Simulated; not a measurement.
Predict the output of the script below (unnamed code through its Python package).

`relaxed_scan_fgah.py`
```python
"""Relaxed scan of one distance in FGaH."""

import dft as az
import numpy as np

geometry = (
    az.Crystal.molecule()
    .atom("F", (-1.2173, 0.4592, -0.6247))
    .atom("Ga", (0.2781, 0.402, 0.1987))
    .atom("H", (0.9282, -0.926, 0.4127))
)

base = geometry.calculation()
base = base.basis(gaussian="def2-SVP")
base = base.functional("b3lyp")
base = base.spin("collinear", total=1)
symbols = [site.symbol for site in geometry.cartesian_sites]
pairs = [(0, 1), (1, 2)]
print("held (A)   E (eV)        ", "  ".join(f"{symbols[i]}{i}-{symbols[j]}{j}" for i, j in pairs))
for length in [1.37, 1.49, 1.61, 1.79, 2.02]:
    r = base.relax(constraints=[az.DistanceConstraint((1, 2), at=length)], force_tolerance=0.02, max_steps=60).run(threads=1, pin="off").report
    xyz = np.array(r["positions_ang"])
    print(f"{length:6.2f} {r['free_energy_ev']:14.5f}  ", "  ".join(f"{np.linalg.norm(xyz[i] - xyz[j]):.3f}" for i, j in pairs))
```

`python relaxed_scan_fgah.py` gives:
```text
held (A)   E (eV)         F0-Ga1  Ga1-H2
DeckWarning: relax.constraints: the input's atoms, or those drawn, lie off the distances that are held; a relaxation that starts there is brought onto them ahead of its first SCF, by positions alone, an atom by 6.20e-2 Å at the most. With the symmetry detection on, the symmetry is detected on the input's atoms as so [...]
  1.37   -55102.95079   1.773  1.370
  1.49   -55103.33629   1.773  1.490
  1.61   -55103.45193   1.773  1.610
  1.79   -55103.35711   1.774  1.790
  2.02   -55103.06934   1.775  2.020
```
(Warnings from the package without file and line, shortened, repeats left out.)

Reading the output:
- The settings weren't tested for convergence.
- The energies are electronic: no zero-point or thermal terms, and the basis set is short of its limit.
- The species is open-shell (spin multiplicity 2).
- b3lyp holds the VWN-RPA fit, as in Gaussian; the form of ORCA and Turbomole is b3lyp5.
- Timing: 15 s on 1 thread of AMD EPYC 9R45 96-Core Processor (Zen 5), on a shared host, peak memory 0.21 GiB.
